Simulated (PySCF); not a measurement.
# From one method to the next for BeI⁺, part 3 of 3

PySCF 2.14.0; each run moves one setting of the base script, with the edits that it forces.

## (7) Population analysis

Variant 5 changes step after the SCF: mp2 → analyze.

File input.py:

```python
from pyscf import gto, scf

mol = gto.M(
    atom='Be 0 0 0; I 0 0 2.314',
    basis='x2c-svpall',
    charge=1,
    spin=0,
    verbose=4,
)
mf = scf.RHF(mol)
mf = mf.sfx2c1e()
mf.kernel()
mf.analyze()
print('orbital energies (hartree):', mf.mo_energy[..., max(0, mol.nelec[1]-3):mol.nelec[0]+3].round(4))
```

Command:

```sh
> OMP_NUM_THREADS=1 python input.py
```

Log:

```text
[... 40 set-up lines left out, the same as in an earlier log ...]
init E= -7126.68582798209
  HOMO = -0.36773290504003  LUMO = -0.155598828157713  gap/eV = 5.77246
cycle= 1 E= -7126.35821900869  delta_E= 0.328  |g|= 0.242  |ddm|= 1.75
  HOMO = -0.571228741560893  LUMO = -0.333288184047303  gap/eV = 6.47469
cycle= 2 E= -7126.39570620107  delta_E= -0.0375  |g|= 0.113  |ddm|= 0.736
  HOMO = -0.58274875002438  LUMO = -0.293518766575036  gap/eV = 7.87035
cycle= 3 E= -7126.40127583086  delta_E= -0.00557  |g|= 0.0263  |ddm|= 0.225
  HOMO = -0.573525716068963  LUMO = -0.287096005216091  gap/eV = 7.79415
cycle= 4 E= -7126.40208817349  delta_E= -0.000812  |g|= 0.01  |ddm|= 0.0722
  HOMO = -0.574118536519564  LUMO = -0.286637012537966  gap/eV = 7.82277
cycle= 5 E= -7126.40225962847  delta_E= -0.000171  |g|= 0.00477  |ddm|= 0.0367
  HOMO = -0.572674824278777  LUMO = -0.287281533937618  gap/eV = 7.76595
cycle= 6 E= -7126.40231911619  delta_E= -5.95e-05  |g|= 0.00122  |ddm|= 0.0325
  HOMO = -0.572577381116992  LUMO = -0.28739413449223  gap/eV = 7.76023
cycle= 7 E= -7126.40232233866  delta_E= -3.22e-06  |g|= 0.000284  |ddm|= 0.00805
  HOMO = -0.57261678095287  LUMO = -0.287343103707511  gap/eV = 7.76269
cycle= 8 E= -7126.40232244046  delta_E= -1.02e-07  |g|= 4.87e-05  |ddm|= 0.00136
  HOMO = -0.572604173001733  LUMO = -0.287343767598198  gap/eV = 7.76233
cycle= 9 E= -7126.40232244354  delta_E= -3.07e-09  |g|= 6.63e-06  |ddm|= 0.000232
  HOMO = -0.572606796927166  LUMO = -0.287342098299565  gap/eV = 7.76245
cycle= 10 E= -7126.40232244357  delta_E= -3.64e-11  |g|= 6.3e-07  |ddm|= 3.14e-05
  HOMO = -0.572606813646052  LUMO = -0.287341971421824  gap/eV = 7.76245
Extra cycle  E= -7126.40232244357  delta_E=    0  |g|= 1.86e-07  |ddm|= 2.14e-06
converged SCF energy = -7126.40232244357
**** SCF Summaries ****
Total Energy =                       -7126.402322443572302
Nuclear Repulsion Energy =              48.481231078236824
One-electron Energy =                -9853.873360367386340
Two-electron Energy =                 2678.989806845576823
Two-electron Coulomb Energy =         2861.732081112566902
DFT Exchange-Correlation Energy =     -182.742274266990080
HOMO-LUMO gap [eV] =                     7.762451739697881
**** MO energy ****
MO #1   energy= -1225.14638428136  occ= 2
MO #2   energy= -193.123644790089  occ= 2
MO #3   energy= -173.276283051362  occ= 2
MO #4   energy= -173.275690904247  occ= 2
MO #5   energy= -173.275690904233  occ= 2
MO #6   energy= -40.7356255163091  occ= 2
MO #7   energy= -34.1280394991023  occ= 2
MO #8   energy= -34.1247345189236  occ= 2
MO #9   energy= -34.12473451891    occ= 2
MO #10  energy= -24.1738011335399  occ= 2
MO #11  energy= -24.172682182578   occ= 2
MO #12  energy= -24.1726821825664  occ= 2
MO #13  energy= -24.1694831160125  occ= 2
MO #14  energy= -24.1694831160068  occ= 2
MO #15  energy= -7.96417799828548  occ= 2
MO #16  energy= -5.79877069972143  occ= 2
MO #17  energy= -5.78845925782876  occ= 2
MO #18  energy= -5.78845925781389  occ= 2
MO #19  energy= -5.13207177959495  occ= 2
MO #20  energy= -2.51116695188024  occ= 2
MO #21  energy= -2.50609790138252  occ= 2
MO #22  energy= -2.50609790137831  occ= 2
MO #23  energy= -2.49458268573911  occ= 2
MO #24  energy= -2.49458268572963  occ= 2
MO #25  energy= -1.08612286833925  occ= 2
MO #26  energy= -0.662109207188024 occ= 2
MO #27  energy= -0.572606813669529 occ= 2
MO #28  energy= -0.572606813646052 occ= 2
MO #29  energy= -0.287341971421824 occ= 0
MO #30  energy= -0.17564571111662  occ= 0
MO #31  energy= -0.175645711054913 occ= 0
MO #32  energy= -0.0507682040005799 occ= 0
MO #33  energy= -0.0287973498850964 occ= 0
MO #34  energy= 0.0561475452043945 occ= 0
MO #35  energy= 0.0766446292816801 occ= 0
MO #36  energy= 0.0766446293862312 occ= 0
MO #37  energy= 0.312583805261649  occ= 0
MO #38  energy= 0.345178632095483  occ= 0
MO #39  energy= 0.345178632114528  occ= 0
MO #40  energy= 0.358351395883139  occ= 0
MO #41  energy= 0.358351395897046  occ= 0
MO #42  energy= 0.505050654854128  occ= 0
MO #43  energy= 0.563035444606984  occ= 0
MO #44  energy= 0.563035444631172  occ= 0
MO #45  energy= 0.753702365070596  occ= 0
 ** Mulliken pop on meta-lowdin orthogonal AOs  **
 ** Mulliken pop  **
pop of  0 Be 1s           1.99998
pop of  0 Be 2s           0.57219
pop of  0 Be 3s           0.01329
pop of  0 Be 2px          0.05752
pop of  0 Be 2py          0.05752
pop of  0 Be 2pz          0.04356
pop of  0 Be 3px          0.00091
pop of  0 Be 3py          0.00091
pop of  0 Be 3pz          0.01683
pop of  1 I 1s            2.00000
pop of  1 I 2s            2.00000
pop of  1 I 3s            2.00000
pop of  1 I 4s            2.00000
pop of  1 I 5s            1.94979
pop of  1 I 6s            0.00227
pop of  1 I 2px           2.00000
pop of  1 I 2py           2.00000
pop of  1 I 2pz           2.00000
pop of  1 I 3px           2.00000
pop of  1 I 3py           2.00000
pop of  1 I 3pz           2.00000
pop of  1 I 4px           1.99999
pop of  1 I 4py           1.99999
pop of  1 I 4pz           1.99999
pop of  1 I 5px           1.93411
pop of  1 I 5py           1.93411
pop of  1 I 5pz           1.37879
pop of  1 I 6px           0.00000
pop of  1 I 6py           0.00000
pop of  1 I 6pz           0.00048
pop of  1 I 3dxy          2.00000
pop of  1 I 3dyz          2.00000
pop of  1 I 3dz^2         2.00000
pop of  1 I 3dxz          2.00000
pop of  1 I 3dx2-y2       2.00000
pop of  1 I 4dxy          1.99999
pop of  1 I 4dyz          1.99998
pop of  1 I 4dz^2         1.99990
pop of  1 I 4dxz          1.99998
pop of  1 I 4dx2-y2       1.99999
pop of  1 I 5dxy          0.00001
pop of  1 I 5dyz          0.00749
pop of  1 I 5dz^2         0.02293
pop of  1 I 5dxz          0.00749
pop of  1 I 5dx2-y2       0.00001
 ** Mulliken atomic charges  **
charge of    0Be =      1.23729
charge of    1I =     -0.23729
Dipole moment(X, Y, Z, Debye): -0.00000,  0.00000, -0.35300
orbital energies (hartree): [-0.6621 -0.5726 -0.5726 -0.2873 -0.1756 -0.1756]
```

Run time: 1.4 s. Hardware: 1 thread of Arm Neoverse V1, shared host.

Result: E(SCF) = -7126.402322 Eh (no change), 10 cycles.

## (8) Side by side

This closing draws on all 3 parts.

| run | E(SCF) (hartree) | from base (eV) | cycles | gap (eV) | after the SCF |
| --- | --- | --- | --- | --- | --- |
| base | -7126.402322 | 0 | 10 | 7.76 | MP2 correlation -3.470 eV, core frozen |
| SCF alone | -7126.402322 | 0.0000 | 10 | 7.76 | n/a |
| blyp (RKS) | -7129.634403 | not comparable | 10 | 1.08 | n/a |
| CASSCF | -7126.402322 | 0.0000 | 10 | 7.76 | CASSCF correlation -0.333 eV |
| UHF | -7126.402322 | 0.0000 | 12 | 7.76 | MP2 correlation -3.470 eV, core frozen |
| population analysis | -7126.402322 | 0.0000 | 10 | 7.76 | n/a |

Wall time on 1 thread of Arm Neoverse V1, shared host, start-up included: base 1.4 s; SCF alone 1.2 s; blyp (RKS) 2.7 s; CASSCF 3.4 s; UHF 1.5 s; population analysis 1.4 s.

In words: With UHF the SCF ends at the base energy. A lower total energy from another functional means nothing by itself.
